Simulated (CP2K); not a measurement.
# PM6 run of AlNH2ClF (SMILES [NH2][Al]([F])[Cl])

What is the vertical electron affinity of AlNH2ClF at PM6? 

The calculation is run with CP2K 2026.2.

1 further run of the same task is left out (set aside as unsound or not needed).

### 1 The structure to begin with

AlNH2ClF: 6 atoms, total charge 0, spin state singlet. SMILES: `[NH2][Al]([F])[Cl]`. Geometry: relaxed at PBE0-D4/def2-TZVP.

Bond lengths: N1–Al2 1.746 Å, Al2–F3 1.642 Å, Al2–Cl4 2.079 Å, N1–H5 1.006 Å, N1–H6 1.006 Å. Angles: N1–Al2–F3 119.8°, N1–Al2–Cl4 121.2°, F3–Al2–Cl4 119.0°, Al2–N1–H5 124.6°, Al2–N1–H6 124.3°, H5–N1–H6 111.1°.

### 2 The energy at PM6

molecule.pdb

```
HETATM    1 N    MOL A   1      -0.112   0.983  -0.026  1.00  0.00           N
HETATM    2 Al   MOL A   1       0.152  -0.739   0.092  1.00  0.00          AL
HETATM    3 F    MOL A   1       1.042  -1.346   1.331  1.00  0.00           F
HETATM    4 Cl   MOL A   1      -0.641  -2.049  -1.314  1.00  0.00          CL
HETATM    5 H    MOL A   1       0.246   1.662   0.625  1.00  0.00           H
HETATM    6 H    MOL A   1      -0.645   1.426  -0.755  1.00  0.00           H
END
```

job.inp

```
&FORCE_EVAL
   METHOD Quickstep
   &DFT
      &QS
         METHOD PM6
         EPS_DEFAULT 1.0E-10
         &SE
            &COULOMB
               CUTOFF [angstrom] 50
               RC_RANGE [angstrom] 0
            &END COULOMB
            &EXCHANGE
               CUTOFF [angstrom] 50
               RC_RANGE [angstrom] 0
            &END EXCHANGE
         &END SE
      &END QS
      &POISSON
         PERIODIC NONE
         POISSON_SOLVER ANALYTIC
      &END POISSON
      &SCF
         SCF_GUESS ATOMIC
         EPS_SCF 1.0E-06
         MAX_SCF 30
         &OT
            MINIMIZER DIIS
            PRECONDITIONER FULL_ALL
         &END OT
         &OUTER_SCF
            EPS_SCF 1.0E-06
            MAX_SCF 5
         &END OUTER_SCF
      &END SCF
      &PRINT
         &MOMENTS
            PERIODIC F
            REFERENCE COM
            MAX_MOMENT 1
         &END MOMENTS
         &MO_CUBES
            NLUMO 1
            NHOMO -1
            WRITE_CUBE F
         &END MO_CUBES
         &HIRSHFELD OFF
         &END HIRSHFELD
      &END PRINT
   &END DFT
   &SUBSYS
      &CELL
         ABC 11.7 13.7 12.6
         PERIODIC NONE
      &END CELL
      &TOPOLOGY
         COORD_FILE_NAME molecule.pdb
         COORD_FILE_FORMAT PDB
         CONN_FILE_FORMAT OFF
         &CENTER_COORDINATES
         &END CENTER_COORDINATES
      &END TOPOLOGY
   &END SUBSYS
&END FORCE_EVAL

&GLOBAL
   PROJECT_NAME job
   RUN_TYPE ENERGY
   PRINT_LEVEL MEDIUM
&END GLOBAL
```

Command:

```sh
$ OMP_NUM_THREADS=1 cp2k.psmp -i job.inp > job.out 2>&1
```

Standard output:

```text
CP2K| version string:                                       CP2K version 2026.2
[...]
 GLOBAL| Method name                                                        CP2K
[...]
 GLOBAL| Run type                                                         ENERGY
[...]
                             - Atoms:                                          6
[...]
                             - Spherical basis functions:                     28
[...]
 Number of electrons:                                                         24
[...]
     1 OT DIIS     0.15E+00    0.0     0.31381659       -32.3532286971 -3.24E+01
[...]
     4 OT DIIS     0.15E+00    0.0     0.00000067       -36.3075741667 -4.52E-10
  *** SCF run converged in     4 steps ***
  Core-core repulsion energy [eV]:                           1111.78540771072426
  Core Hamiltonian energy [eV]:                             -1658.69334344925187
  Two-electron integral energy [eV]:                         -882.14280362570366
  Electronic energy [eV]:                                   -2099.76474526210359
  Total energy [eV]:                                         -987.97933755137944
  Atomic reference energy [eV]:                               981.51648717032185
  Heat of formation [kcal/mol]:                              -149.03688215094857
[...]
 SE_DIPOLE| Moment [Debye]          0.40176770      -3.12834509       0.08475177
 SE_DIPOLE| Derivative [a.u.]       0.00000000       0.00000000       0.00000000
 *** WARNING in qs_scf_post_se.F:140 :: Printing of MO cube files not ***
 *** implemented for Semi-Empirical method.                           ***
 ENERGY| Total FORCE_EVAL ( QS ) energy [hartree]            -36.307574166733758
[...]
```

Run time: 0.42 s. Hardware: 1 thread of Arm Neoverse V2, shared host.

### 3 The doublet anion

molecule.pdb is that of step 2.

run.inp

```
&GLOBAL
    PROJECT run
    RUN_TYPE ENERGY
    PRINT_LEVEL MEDIUM
&END GLOBAL

&FORCE_EVAL
    METHOD Quickstep
    &DFT
        CHARGE -1
        MULTIPLICITY 2
        SPIN_POLARIZED T
        &QS
            METHOD PM6
            EPS_DEFAULT 1.0E-10
            &SE
                &COULOMB
                    CUTOFF [angstrom] 50
                    RC_RANGE [angstrom] 0
                &END COULOMB
                &EXCHANGE
                    CUTOFF [angstrom] 50
                    RC_RANGE [angstrom] 0
                &END EXCHANGE
            &END SE
        &END QS
        &POISSON
            PERIODIC NONE
            POISSON_SOLVER ANALYTIC
        &END POISSON
        &SCF
            SCF_GUESS ATOMIC
            EPS_SCF 1.0E-06
            MAX_SCF 30
            &OT
                MINIMIZER DIIS
                PRECONDITIONER FULL_ALL
            &END OT
            &OUTER_SCF
                EPS_SCF 1.0E-06
                MAX_SCF 5
            &END OUTER_SCF
        &END SCF
        &PRINT
            &MOMENTS
                PERIODIC F
                REFERENCE COM
                MAX_MOMENT 1
            &END MOMENTS
            &MO_CUBES
                NLUMO 1
                NHOMO -1
                WRITE_CUBE F
            &END MO_CUBES
            &HIRSHFELD OFF
            &END HIRSHFELD
        &END PRINT
    &END DFT
    &SUBSYS
        &CELL
            ABC 11.7 13.7 12.6
            PERIODIC NONE
        &END CELL
        &TOPOLOGY
            COORD_FILE_NAME molecule.pdb
            COORD_FILE_FORMAT PDB
            CONN_FILE_FORMAT OFF
            &CENTER_COORDINATES
            &END CENTER_COORDINATES
        &END TOPOLOGY
    &END SUBSYS
&END FORCE_EVAL
```

Command:

```sh
$ OMP_NUM_THREADS=1 cp2k.psmp -i run.inp -o run.out
```

Standard output:

```text
CP2K| version string:                                       CP2K version 2026.2
[...]
 GLOBAL| Method name                                                        CP2K
[...]
 GLOBAL| Run type                                                         ENERGY
[...]
                             - Atoms:                                          6
[...]
                             - Spherical basis functions:                     28
[...]
 Number of electrons:                                                         13
[...]
     1 OT DIIS     0.15E+00    0.0     0.15276746       -32.5646091440 -3.26E+01
[...]
    13 OT DIIS     0.15E+00    0.0     0.00000089       -36.2773600278 -2.52E-10
  *** SCF run converged in    13 steps ***
  Core-core repulsion energy [eV]:                           1111.78540771072426
  Core Hamiltonian energy [eV]:                             -1689.95318001209921
  Two-electron integral energy [eV]:                         -817.97879343502348
  Electronic energy [eV]:                                   -2098.94257672961066
  Total energy [eV]:                                         -987.15716901888663
  Atomic reference energy [eV]:                               981.51648717032185
  Heat of formation [kcal/mol]:                              -130.07722387934677
[...]
 SE_DIPOLE| Moment [Debye]          0.36970492      -2.32150670       0.24715026
 SE_DIPOLE| Derivative [a.u.]       0.00000000       0.00000000       0.00000000
 *** WARNING in qs_scf_post_se.F:140 :: Printing of MO cube files not ***
 *** implemented for Semi-Empirical method.                           ***
 ENERGY| Total FORCE_EVAL ( QS ) energy [hartree]            -36.277360027797393
[...]
```

It took 0.7 s on 1 thread of Arm Neoverse V2, shared host.

### 4 Outcome

Level: PM6.

```
                                         quantity            value
                   singlet AlNH2ClF: total energy     -36.30757 Eh
                  singlet AlNH2ClF: dipole moment           3.16 D
              singlet AlNH2ClF: heat of formation  -149.0 kcal/mol
                      doublet anion: total energy     -36.27736 Eh
                 doublet anion: heat of formation  -130.1 kcal/mol
vertical electron affinity (to the doublet anion)        -0.822 eV
```

The anion lies 0.82 eV (19.0 kcal/mol) above the neutral: the electron isn't bound at this level.
